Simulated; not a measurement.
**Ba: which structure is lowest**

2 trial structures of Ba are relaxed, then compared.

Program: an electronic-structure code. Level of theory: DFT PBEsol, scalar-relativistic, plane waves, PAW. These are calculated values, not measurements.

### 1 Starting point

Symmetry: I4_1/amd, No. 141, tetragonal system. Conventional cell: a = 7.880 Å, b = 7.880 Å, c = 4.299 Å, α = 90.00°, β = 90.00°, γ = 90.00°. Ba (site symmetry -4m2) is surrounded by 6 Ba at 4.08 to 4.30 Å.

As a file:

```cif
data_structure
_symmetry_space_group_name_H-M 'P 1'
_symmetry_Int_Tables_number 1
_cell_length_a 5.9720
_cell_length_b 5.9720
_cell_length_c 5.9720
_cell_angle_alpha 97.442
_cell_angle_beta 97.442
_cell_angle_gamma 137.813
_cell_volume 133.45
loop_
_atom_site_label
_atom_site_type_symbol
_atom_site_fract_x
_atom_site_fract_y
_atom_site_fract_z
_atom_site_occupancy
Ba1 Ba 0.00000 0.00000 0.00000 1
Ba2 Ba 0.75000 0.25000 0.50000 1
```

This is candidate A: beta-tin type (I4_1/amd, No. 141).

### 2 Probe: one point at the start (candidate A)

File input.yaml:

```yaml
crystal:
  lattice:
    - [-3.9398534081, 3.9398534081, 2.1492627616]
    - [3.9398534081, -3.9398534081, 2.1492627616]
    - [3.9398534081, 3.9398534081, -2.1492627616]
  atoms:
    - { symbol: Ba, position: [0.0, 0.0, 0.0] }
    - { symbol: Ba, position: [0.75, 0.25, 0.5] }
basis:
  ecutwfc: 420
kpoints:
  mp_grid: { grid: [6, 6, 6] }
hamiltonian:
  xc: pbesol
scf:
  occupations: { method: gaussian, width: 0.1 }
  lower_state_search: "off"
output:
  forces: true
  stress: true
  eigenvalues: true
```

The program printed (excerpt; [...] marks lines left out):

```text
[...]
SCF converged after 6 iterations
Free energy (F): -11724.798710 eV
[...]
E sigma→0 (E₀):  -11724.794922 eV
Entropy (-TS):   -0.007576 eV (-3.788 meV/atom)
Fermi energy:    5.230420 eV
[...]
--- Forces (eV/Å), atoms counted from 1 ---
  atom   1  Ba     0.00000000     0.00000000     0.00000000
  atom   2  Ba    -0.00000000     0.00000000    -0.00000000
[...]
--- Stress (GPa, compression-positive) ---
       -1.204266      -0.000000       0.000000
       -0.000000      -1.204266       0.000000
        0.000000       0.000000      -1.449266
  P = ⅓ Tr σ = -1.2859 GPa (-12.859 kbar)
--- Band table (eV; the first three rows and the last of 30) ---
  k-point 0: bands = ["-23.8514", "-23.7688", "-9.1879", "-9.1879", "-8.7896", "-8.7829", "-8.7398", "-8.7398", "2.6334", "4.5771", "5.5834", "5.7025", "6.2866", "7.9094"]
[...]
```

Run time: 1.7 s. Hardware: 1 thread of an x86-64 CPU, shared host; peak memory 0.41 GiB.

From the probe: pressure -1.3 GPa, largest force 0.00 eV/Å, gap on this mesh none (metal). The gap decides the next run's mesh: 14×14×14 points.

### 3 Full relaxation (candidate A)

input.yaml: that of step 2 with these lines changed.

```diff
@@ -11,3 +11,3 @@
 kpoints:
-  mp_grid: { grid: [6, 6, 6] }
+  mp_grid: { grid: [14, 14, 14] }
 hamiltonian:
@@ -16,3 +16,2 @@
   occupations: { method: gaussian, width: 0.1 }
-  lower_state_search: "off"
 output:
@@ -21 +20,6 @@
   eigenvalues: true
+relax:
+  adjacent_minimum: "off"
+  f_tol: 0.01
+  max_steps: 80
+  cell: { stress_tol: 0.05 }
```

The program printed:

```text
Warning: RAYON_NUM_THREADS=1 ignored (pool sized by the plan → 1); use --threads N
Engine: dft, x86_64-unknown-linux-gnu
Pseudopotentials: kind: paw
Pseudopotential: Ba, paw, valence charge 10, recommended cutoff 420 eV (normal), Ba.paw
Functional definition: PBEsol
  exchange = pbesol_x
  correlation = pbesol_c
Crystal: 2 atoms, lattice volume = 133.447 Å³
Basis set: ecut = 420 eV, 2595 PW (Γ), exchange–correlation on 80×80×80 points (8 copies of the dense FFT grid, shifted against one another)
Bands: 14, of which v1, the nominal top of the filled ones, is band 10 counted from 1 (9 counted from 0)
Symmetry: 16 space group operations
Space group: I41/amd (ITA 141), of the structure as read, at distance tolerance 5.1e-5 Å
k-points: 244 of 2744
Non-local potential: Ba, projectors of the file, l = 0: 3, l = 1: 2, l = 2: 2, l = 3: 2
PAW form: soft (Blöchl's): semilocal exchange-correlation on the pseudo side does not see the compensation charge
PAW frozen core: Ba, regenerated for the run's functional, and the local potential with it (the file was generated under x = pbe(κ = 0.804, μ = 0.2195149727645171), c = pbe(β = 0.06672455060314922))
PAW one-centre angular grid: Ba, 194 points (default); XC on 64 Gauss nodes
Initial density: superposition of atomic densities (neutral atoms: chi_scale 0, normalization atom), corrected by the library's trained network
Initial wavefunctions: pseudopotential atomic-orbital guess
Functional: x = pbesol(κ = 0.804, μ = 0.12345679012345678), c = pbesol(β = 0.046)
SCF iter   1: F=—  HF=-11724.799059 eV  |F-HF|=—  |Δ(HF+E_count)|=         —  Δρ=1.99e-3  dr2=1.30e-2  ethr=1.77e-3  ⟨swp⟩=6.3  Hψ=22434  notcnv=0
preconditioner: auto → Kerker (q_TF=auto, 1.988 Å⁻¹)  [metal: Δε(μ)=0.010 eV  Ē_g=1.646 eV  σ=0.100 eV  W_gap=0.06  n_scr=16 (ndim 8)  ℏωp=6.4 eV  f_vac=0.000  D(μ)=1.42/eV (n_scr^D=4)]
SCF iter   2: F=—  HF=-11724.797657 eV  |F-HF|=—  |Δ(HF+E_count)|=   1.40e-3  Δρ=1.32e-3  dr2=6.28e-3  ethr=6.48e-5  ⟨swp⟩=1.5  Hψ=5983  notcnv=0
SCF iter   3: F=—  HF=-11724.796322 eV  |F-HF|=—  |Δ(HF+E_count)|=   1.34e-3  Δρ=2.82e-4  dr2=9.45e-5  ethr=3.14e-5  ⟨swp⟩=2.2  Hψ=4840  notcnv=0
SCF iter   4: F=—  HF=-11724.796337 eV  |F-HF|=—  |Δ(HF+E_count)|=   1.54e-5  Δρ=1.31e-4  dr2=2.08e-5  ethr=4.73e-7  ⟨swp⟩=1.8  Hψ=4581  notcnv=0
SCF iter   5: F=—  HF=-11724.796340 eV  |F-HF|=—  |Δ(HF+E_count)|=   2.98e-6  Δρ=1.97e-5  dr2=5.49e-7  ethr=1.04e-7  ⟨swp⟩=2.0  Hψ=5539  notcnv=0
SCF iter   6: F=-11724.796340 eV  HF=-11724.796340 eV  |F-HF|=1.07e-9  |Δ(HF+E_count)|=   2.15e-7  Δρ=4.88e-6  dr2=5.65e-8  ethr=5.00e-10  ⟨swp⟩=7.0  Hψ=19670  notcnv=0
SCF 1 converged in 6 iterations: F = -11724.796340 eV  dr2 = 5.65e-8
relax step   1: F+E_penalty+E_count = -11724.79634012 eV  Δ(F+E_penalty+E_count) = +0.000e0 eV  max|allowed force component| = 2.602e-18 eV/Å  Δτ_max = 0.0000 Å  P = -1.288 GPa  Ω = 133.447 Å³  (6 SCF iters, dr2 threshold 1.00e-7 eV, accepted)
Crystal: 2 atoms, lattice volume = 127.506 Å³
Basis set: ecut = 420 eV, 2435 PW (Γ), exchange–correlation on 80×80×80 points (8 copies of the dense FFT grid, shifted against one another)
Initial density: handed on by an earlier stage of this run
Initial wavefunctions: those handed on with the density
iter 1 solved again at ethr=2.99e-6 eV; its pass at ethr=3.10e-3 eV (dr2=5.97e-4 eV) is discarded
SCF iter   1: F=—  HF=-11724.840706 eV  |F-HF|=—  |Δ(HF+E_count)|=         —  Δρ=6.48e-4  dr2=5.48e-4  ethr=2.99e-6  ⟨swp⟩=2.9  Hψ=28722  notcnv=0
preconditioner: auto → Kerker (q_TF=auto, 2.004 Å⁻¹)  [metal: Δε(μ)=0.008 eV  Ē_g=1.677 eV  σ=0.100 eV  W_gap=0.04  n_scr=16 (ndim 8)  ℏωp=6.6 eV  f_vac=0.000  D(μ)=1.38/eV (n_scr^D=4)]
SCF iter   2: F=—  HF=-11724.840657 eV  |F-HF|=—  |Δ(HF+E_count)|=   4.87e-5  Δρ=3.71e-4  dr2=1.97e-4  ethr=2.74e-6  ⟨swp⟩=1.0  Hψ=3416  notcnv=0
SCF iter   3: F=—  HF=-11724.840639 eV  |F-HF|=—  |Δ(HF+E_count)|=   1.87e-5  Δρ=4.35e-5  dr2=1.84e-6  ethr=9.83e-7  ⟨swp⟩=2.1  Hψ=5434  notcnv=0
SCF iter   4: F=—  HF=-11724.840639 eV  |F-HF|=—  |Δ(HF+E_count)|=   5.71e-7  Δρ=1.29e-5  dr2=4.14e-7  ethr=1.00e-9  ⟨swp⟩=7.4  Hψ=22052  notcnv=0
SCF iter   5: F=-11724.840639 eV  HF=-11724.840639 eV  |F-HF|=4.59e-9  |Δ(HF+E_count)|=   9.72e-8  Δρ=3.28e-6  dr2=3.06e-8  ethr=1.00e-9  ⟨swp⟩=5.6  Hψ=15729  notcnv=0
SCF 2 converged in 5 iterations: F = -11724.840639 eV  dr2 = 3.06e-8
relax step   2: F+E_penalty+E_count = -11724.84063907 eV  Δ(F+E_penalty+E_count) = -4.430e-2 eV  max|allowed force component| = 1.084e-19 eV/Å  Δτ_max = 0.0000 Å  P = -1.078 GPa  Ω = 127.506 Å³  energy of the carried Pulay correction = +3.321e-5 eV  (5 SCF iters, dr2 threshold 2.00e-7 eV, accepted)
Crystal: 2 atoms, lattice volume = 110.630 Å³
Basis set: ecut = 420 eV, 2159 PW (Γ), exchange–correlation on 80×80×80 points (8 copies of the dense FFT grid, shifted against one another)
iter 1 solved again at ethr=3.62e-5 eV; its pass at ethr=3.10e-3 eV (dr2=7.23e-3 eV) is discarded
SCF iter   1: F=—  HF=-11724.912634 eV  |F-HF|=—  |Δ(HF+E_count)|=         —  Δρ=2.43e-3  dr2=7.32e-3  ethr=3.62e-5  ⟨swp⟩=1.5  Hψ=29015  notcnv=0
preconditioner: auto → Kerker (q_TF=auto, 2.052 Å⁻¹)  [metal: Δε(μ)=0.015 eV  Ē_g=1.807 eV  σ=0.100 eV  W_gap=0.09  n_scr=16 (ndim 8)  ℏωp=7.1 eV  f_vac=0.000  D(μ)=1.36/eV (n_scr^D=4)]
SCF iter   2: F=—  HF=-11724.911261 eV  |F-HF|=—  |Δ(HF+E_count)|=   1.37e-3  Δρ=1.39e-3  dr2=2.68e-3  ethr=3.62e-5  ⟨swp⟩=1.0  Hψ=3424  notcnv=0
SCF iter   3: F=—  HF=-11724.910509 eV  |F-HF|=—  |Δ(HF+E_count)|=   7.52e-4  Δρ=1.87e-4  dr2=2.23e-5  ethr=1.34e-5  ⟨swp⟩=2.2  Hψ=5579  notcnv=0
SCF iter   4: F=—  HF=-11724.910512 eV  |F-HF|=—  |Δ(HF+E_count)|=   3.40e-6  Δρ=5.93e-5  dr2=7.48e-6  ethr=1.12e-7  ⟨swp⟩=2.0  Hψ=5925  notcnv=0
SCF iter   5: F=—  HF=-11724.910509 eV  |F-HF|=—  |Δ(HF+E_count)|=   3.07e-6  Δρ=1.31e-5  dr2=5.20e-7  ethr=3.74e-8  ⟨swp⟩=2.2  Hψ=5442  notcnv=0
SCF iter   6: F=-11724.910509 eV  HF=-11724.910509 eV  |F-HF|=1.51e-9  |Δ(HF+E_count)|=   1.63e-7  Δρ=2.09e-6  dr2=6.70e-9  ethr=1.00e-9  ⟨swp⟩=6.8  Hψ=18953  notcnv=0
SCF 3 converged in 6 iterations: F = -11724.910509 eV  dr2 = 6.70e-9
relax step   3: F+E_penalty+E_count = -11724.91050868 eV  Δ(F+E_penalty+E_count) = -6.987e-2 eV  max|allowed force component| = 4.337e-19 eV/Å  Δτ_max = 0.0000 Å  P = -0.148 GPa  Ω = 110.630 Å³  energy of the carried Pulay correction = +1.364e-4 eV  (6 SCF iters, dr2 threshold 2.00e-7 eV, accepted)
Crystal: 2 atoms, lattice volume = 108.342 Å³
Basis set: ecut = 420 eV, 2127 PW (Γ), exchange–correlation on 80×80×80 points (8 copies of the dense FFT grid, shifted against one another)
iter 1 solved again at ethr=1.24e-6 eV; its pass at ethr=3.10e-3 eV (dr2=2.49e-4 eV) is discarded
SCF iter   1: F=—  HF=-11724.911529 eV  |F-HF|=—  |Δ(HF+E_count)|=         —  Δρ=4.31e-4  dr2=2.53e-4  ethr=1.24e-6  ⟨swp⟩=2.8  Hψ=26981  notcnv=0
preconditioner: auto → Kerker (q_TF=auto, 2.059 Å⁻¹)  [metal: Δε(μ)=0.014 eV  Ē_g=1.818 eV  σ=0.100 eV  W_gap=0.08  n_scr=16 (ndim 8)  ℏωp=7.1 eV  f_vac=0.000  D(μ)=1.38/eV (n_scr^D=4)]
SCF iter   2: F=—  HF=-11724.911471 eV  |F-HF|=—  |Δ(HF+E_count)|=   5.80e-5  Δρ=2.43e-4  dr2=8.94e-5  ethr=1.24e-6  ⟨swp⟩=1.0  Hψ=3425  notcnv=0
SCF iter   3: F=—  HF=-11724.911437 eV  |F-HF|=—  |Δ(HF+E_count)|=   3.42e-5  Δρ=2.77e-5  dr2=6.48e-7  ethr=4.47e-7  ⟨swp⟩=2.0  Hψ=5376  notcnv=0
SCF iter   4: F=—  HF=-11724.911437 eV  |F-HF|=—  |Δ(HF+E_count)|=   6.35e-8  Δρ=4.96e-6  dr2=6.36e-8  ethr=3.43e-10  ⟨swp⟩=6.9  Hψ=20837  notcnv=0
SCF iter   5: F=-11724.911437 eV  HF=-11724.911437 eV  |F-HF|=4.20e-10  |Δ(HF+E_count)|=   1.81e-8  Δρ=1.36e-6  dr2=2.36e-9  ethr=3.18e-10  ⟨swp⟩=2.9  Hψ=13399  notcnv=0
SCF 4 converged in 5 iterations: F = -11724.911437 eV  dr2 = 2.36e-9
relax step   4: F+E_penalty+E_count = -11724.91143685 eV  Δ(F+E_penalty+E_count) = -9.282e-4 eV  max|allowed force component| = 4.337e-19 eV/Å  Δτ_max = 0.0000 Å  P = +0.027 GPa  Ω = 108.342 Å³  energy of the carried Pulay correction = +1.516e-4 eV  (5 SCF iters, dr2 threshold 6.86e-8 eV, accepted)
Initial wavefunctions: pseudopotential atomic-orbital guess (no wavefunctions were taken with the density)
iter 1 solved again at ethr=3.96e-7 eV; its pass at ethr=3.10e-3 eV (dr2=7.93e-5 eV) is discarded
SCF iter   1: F=—  HF=-11724.911319 eV  |F-HF|=—  |Δ(HF+E_count)|=         —  Δρ=3.13e-5  dr2=9.91e-8  ethr=3.96e-7  ⟨swp⟩=3.2  Hψ=32772  notcnv=0
eigensolver tolerance schedule: the retry pair's looser diagonalisation over-reported the residual by 798.66 of it (diagonalisation noise at 0.11 of the residual, at the tolerance the schedule requests for it); recorded, not acted on — ethr = c·dr2/N_el stays at c = 1.0e-1
preconditioner: auto → Kerker (q_TF=auto, 2.059 Å⁻¹)  [metal: Δε(μ)=0.015 eV  Ē_g=1.816 eV  σ=0.100 eV  W_gap=0.08  n_scr=16 (ndim 8)  ℏωp=7.1 eV  f_vac=0.000  D(μ)=1.39/eV (n_scr^D=4)]
SCF iter   2: F=—  HF=-11724.911319 eV  |F-HF|=—  |Δ(HF+E_count)|=   4.55e-7  Δρ=1.63e-5  dr2=2.65e-8  ethr=4.96e-10  ⟨swp⟩=2.4  Hψ=6032  notcnv=0
SCF iter   3: F=—  HF=-11724.911319 eV  |F-HF|=—  |Δ(HF+E_count)|=   1.30e-7  Δρ=3.97e-7  dr2=1.56e-10  ethr=1.33e-10  ⟨swp⟩=2.0  Hψ=5827  notcnv=0
SCF iter   4: F=—  HF=-11724.911319 eV  |F-HF|=—  |Δ(HF+E_count)|=  1.02e-10  Δρ=1.53e-7  dr2=4.17e-11  ethr=1.00e-12  ⟨swp⟩=6.6  Hψ=18596  notcnv=0
SCF iter   5: F=-11724.911319 eV  HF=-11724.911319 eV  |F-HF|=1.82e-12  |Δ(HF+E_count)|=  1.82e-12  Δρ=2.36e-8  dr2=7.04e-13  ethr=1.00e-12  ⟨swp⟩=5.5  Hψ=14432  notcnv=0
SCF 5 converged in 5 iterations: F = -11724.911319 eV  dr2 = 7.04e-13
relax step   5: F+E_penalty+E_count = -11724.91131883 eV  Δ(F+E_penalty+E_count) = +1.180e-4 eV  max|allowed force component| = 4.337e-19 eV/Å  Δτ_max = 0.0000 Å  P = +0.026 GPa  Ω = 108.342 Å³  stress off target by 4.77e-2 GPa  SCF on the basis re-selected at this cell (its energy is not comparable with the rows above)  (5 SCF iters)
basis re-selected at this cell: Δ(F+E_penalty+E_count) = +1.180e-4 eV, ΔP = -0.000 GPa vs the last step (what re-selecting the basis moved, of the pressure what is left beyond the Pulay correction that the steps carried, after the strain that the cell walked since its last selection, with what the two solves' SCF thresholds leave and, on support functions, any second-order correction that the steps lacked; it is no measure of the basis error at this ecutwfc). This SCF's stress stands 4.77e-2 GPa from its target on what of the cell is left free (relax.cell.stress_tol is 5.00e-2 GPa) and its largest allowed force component is 4.34e-19 eV/Å (relax.f_tol is 1.00e-2 eV/Å): within both
SCF converged after 5 iterations
Free energy (F): -11724.911319 eV
Harris-Foulkes:  -11724.911319 eV  (|F-HF|=1.82e-12)
Internal energy: -11724.904386 eV  (E = F + TS)
E sigma→0 (E₀):  -11724.907853 eV
Entropy (-TS):   -0.006932 eV (-3.466 meV/atom)
Fermi energy:    6.859644 eV
--- Per-component energies (eV) ---
  E_band       = -147.357712
  E_kinetic    = 335.117534
  E_local      = -697.220281  (includes V_loc(G=0)·N_el)
  E_nonlocal   = 117.245066
  E_hartree    = 219.913039
  E_xc         = -331.423817
  E_vxc        = -268.315600  (∫ρ·V_xc dr)
  E_paw        = -10281.086876  (= ΣΔE_a)
  E_vpaw       = -74.010521  (= ΣTr[D̂ρ^β])
  E_aug_tail   = -0.000004  (compensation charges beyond the density's cutoff)
  E_ewald      = -1087.751914
  E_core_change = 0.302866  (= ΣΔE_core)
  E_smearing   = -0.006932  (= −TS)
  E_closure    = 0.000000  (closes the sum)
  Σ components = -11724.911319   (vs F -11724.911319, Δ=0.00e0)
--- Forces (eV/Å), atoms counted from 1 ---
  atom   1  Ba     0.00000000    -0.00000000     0.00000000
  atom   2  Ba     0.00000000     0.00000000     0.00000000
  max |Σ_I F_I| component: 8.67e-19 eV/Å
--- Stress (GPa, compression-positive) ---
        0.015650       0.000000       0.000000
        0.000000       0.015650       0.000000
        0.000000       0.000000       0.047676
  P = ⅓ Tr σ = 0.0263 GPa (0.263 kbar)
--- Band table (eV; the first three rows and the last of 244) ---
  k-point 0: bands = ["-21.9585", "-21.7738", "-7.4581", "-7.4581", "-6.7283", "-6.7180", "-6.6645", "-6.6645", "4.1938", "5.8368", "7.2182", "7.2688", "7.9401", "9.8606"]
  k-point 1: bands = ["-21.9562", "-21.7761", "-7.4508", "-7.4501", "-6.7439", "-6.7171", "-6.6778", "-6.6597", "4.2419", "5.8736", "7.1952", "7.2955", "7.9137", "9.8869"]
  k-point 2: bands = ["-21.9494", "-21.7830", "-7.4290", "-7.4266", "-6.7821", "-6.7164", "-6.7141", "-6.6532", "4.3831", "5.9786", "7.1355", "7.3755", "7.8460", "9.9604"]
  k-point 243: bands = ["-21.8646", "-21.8646", "-7.6160", "-7.6160", "-6.7292", "-6.7292", "-6.5646", "-6.5646", "6.1024", "6.1024", "8.0181", "8.0181", "8.0539", "8.0539"]
--- Relaxed structure (4 steps of the walk, 4 accepted, 1 SCFs on fresh bases) ---
  F+E_penalty+E_count = -11724.91131883 eV   max|allowed force component| = 4.337e-19 eV/Å   (the final SCF, on the basis selected at the relaxed cell)
  cell:  # Å, volume = 108.3418 Å³
    - [-3.6822892341159674, 3.6822892341159674, 1.9975622425055435]
    - [3.6822892341159674, -3.6822892341159674, 1.9975622425055435]
    - [3.6822892341159674, 3.6822892341159674, -1.9975622425055435]
  atoms:
    - { symbol: Ba, position: [-1.911935759142742e-34, -1.4307408788691494e-34, 4.6591885232839927e-35] }
    - { symbol: Ba, position: [0.7500000000000001, 0.24999999999999994, 0.5000000000000001] }
```

Wall time 60 s (1 thread of an x86-64 CPU, shared host); peak memory 0.74 GiB.

The steps of the relaxation:

| step | energy from step 1 (eV/cell) | largest force component (eV/Å) | pressure (GPa) | volume (Å³) |
| --- | --- | --- | --- | --- |
| 1 | 0.0000 | 0.0000 | -1.29 | 133.45 |
| 2 | -0.0443 | 0.0000 | -1.08 | 127.51 |
| 3 | -0.1142 | 0.0000 | -0.15 | 110.63 |
| 4 | -0.1151 | 0.0000 | 0.03 | 108.34 |
| 5 | -0.1150 | 0.0000 | 0.03 | 108.34 |

Step 1 is the start. Step 5 repeats the geometry before it on a plane-wave basis chosen anew for that cell, so its energy need not be comparable with the rows above.

Lengths and angles in the start's conventional setting:

|  | before | after | change |
| --- | --- | --- | --- |
| a (Å) | 7.880 | 7.365 | -6.5 % |
| b (Å) | 7.880 | 7.365 | -6.5 % |
| c (Å) | 4.299 | 3.995 | -7.1 % |
| volume (Å³/atom) | 66.72 | 54.17 | -18.8 % |
| shortest distance (Å) | 4.084 | 3.815 | -6.6 % |
| space group (0.01 Å) | I4_1/amd | I4_1/amd | same |

The run keeps the 16 symmetry operations of the start, so it could not have lowered the symmetry.

### 4 Second relaxation, mesh chosen anew (candidate A)

input.yaml: that of step 3 with these lines changed.

```diff
@@ -2,5 +2,5 @@
   lattice:
-    - [-3.9398534081, 3.9398534081, 2.1492627616]
-    - [3.9398534081, -3.9398534081, 2.1492627616]
-    - [3.9398534081, 3.9398534081, -2.1492627616]
+    - [-3.6822892341, 3.6822892341, 1.9975622425]
+    - [3.6822892341, -3.6822892341, 1.9975622425]
+    - [3.6822892341, 3.6822892341, -1.9975622425]
   atoms:
@@ -11,3 +11,3 @@
 kpoints:
-  mp_grid: { grid: [14, 14, 14] }
+  mp_grid: { grid: [16, 16, 16] }
 hamiltonian:
```

The program printed (excerpt; [...] marks lines left out):

```text
Warning: RAYON_NUM_THREADS=1 ignored (pool sized by the plan → 1); use --threads N
[...]
Pseudopotentials: kind: paw
Pseudopotential: Ba, paw, valence charge 10, recommended cutoff 420 eV (normal), Ba.paw
Functional definition: PBEsol
[...]
Crystal: 2 atoms, lattice volume = 108.342 Å³
Basis set: ecut = 420 eV, 2127 PW (Γ), exchange–correlation on 80×80×80 points (8 copies of the dense FFT grid, shifted against one another)
[...]
--- Relaxed structure (1 steps of the walk, 1 accepted, 1 SCFs on fresh bases) ---
  F+E_penalty+E_count = -11724.91148293 eV   max|allowed force component| = 4.337e-19 eV/Å   (the final SCF, on the basis selected at the relaxed cell)
  cell:  # Å, volume = 108.3418 Å³
    - [-3.6822892341, 3.6822892341, 1.9975622425]
    - [3.6822892341, -3.6822892341, 1.9975622425]
    - [3.6822892341, 3.6822892341, -1.9975622425]
  atoms:
    - { symbol: Ba, position: [0.0, 0.0, 0.0] }
    - { symbol: Ba, position: [0.75, 0.25000000000000006, 0.5] }
```

Run time: 27 s. Hardware: 1 thread of an x86-64 CPU, shared host; peak memory 0.81 GiB.

Step by step:

```csv
step,E - E(step 1) (eV/cell),largest force component (eV/Å),pressure (GPa),volume (Å³)
1,0.0000,0.0000,0.03,108.34
2,0.0000,0.0000,0.03,108.34
```

Step 1 is the start. Step 2 repeats the geometry before it on a plane-wave basis chosen anew for that cell, so its energy need not be comparable with the rows above.

Lengths and angles in the start's conventional setting:

|  | before | after | change |
| --- | --- | --- | --- |
| a (Å) | 7.365 | 7.365 | 0.0 % |
| b (Å) | 7.365 | 7.365 | 0.0 % |
| c (Å) | 3.995 | 3.995 | 0.0 % |
| volume (Å³/atom) | 54.17 | 54.17 | 0.0 % |
| shortest distance (Å) | 3.815 | 3.815 | 0.0 % |
| space group (0.01 Å) | I4_1/amd | I4_1/amd | same |

The run keeps the 16 symmetry operations of the start, so it could not have lowered the symmetry.

### 5 Candidate B: diamond type (Fd-3m, No. 227)

The structure is cubic, space group Fd-3m (No. 227). Conventional cell: a = 8.406 Å, b = 8.406 Å, c = 8.406 Å, α = 90.00°, β = 90.00°, γ = 90.00°. Ba (site symmetry -43m) has 4 Ba at 3.64 Å as nearest neighbours.

```
CELL_PARAMETERS angstrom
0.00000 4.20322 4.20322
4.20322 0.00000 4.20322
4.20322 4.20322 0.00000
ATOMIC_POSITIONS crystal
Ba 0.50000 0.50000 0.50000
Ba 0.75000 0.75000 0.75000
```

### 6 A first look at the start (candidate B)

File input.yaml:

```yaml
crystal:
  lattice:
    - [0.0, 4.2032183964, 4.2032183964]
    - [4.2032183964, 0.0, 4.2032183964]
    - [4.2032183964, 4.2032183964, 0.0]
  atoms:
    - { symbol: Ba, position: [0.5, 0.5, 0.5] }
    - { symbol: Ba, position: [0.75, 0.75, 0.75] }
basis:
  ecutwfc: 420
kpoints:
  mp_grid: { grid: [4, 4, 4] }
hamiltonian:
  xc: pbesol
scf:
  occupations: { method: gaussian, width: 0.1 }
  lower_state_search: "off"
output:
  forces: true
  stress: true
  eigenvalues: true
```

The program printed (excerpt; [...] marks lines left out):

```text
Warning: RAYON_NUM_THREADS=1 ignored (pool sized by the plan → 1); use --threads N
[...]
Pseudopotentials: kind: paw
Pseudopotential: Ba, paw, valence charge 10, recommended cutoff 420 eV (normal), Ba.paw
Functional definition: PBEsol
[...]
Crystal: 2 atoms, lattice volume = 148.517 Å³
Basis set: ecut = 420 eV, 2891 PW (Γ), exchange–correlation on 80×80×80 points (8 copies of the dense FFT grid, shifted against one another)
[...]
  atom   2  Ba    -0.00000000    -0.00000000     0.00000000
[...]
--- Stress (GPa, compression-positive) ---
       -0.686217      -0.000000       0.000000
        0.000000      -0.686217      -0.000000
        0.000000      -0.000000      -0.686217
  P = ⅓ Tr σ = -0.6862 GPa (-6.862 kbar)
--- Band table (eV; the first three rows and the last of 8) ---
  k-point 0: bands = ["-25.1541", "-24.8699", "-10.5386", "-10.5386", "-10.5386", "-9.8844", "-9.8844", "-9.8844", "2.1312", "4.5905", "4.5905", "5.2098", "5.2098", "5.2098"]
[...]
```

Run time: 0.76 s. Hardware: 1 thread of an x86-64 CPU, shared host; peak memory 0.37 GiB.

From the probe: pressure -0.7 GPa, largest force 0.00 eV/Å, gap on this mesh none (metal). By this gap the next run takes a mesh of 12×12×12.

(Continued in part 2 of 2.)
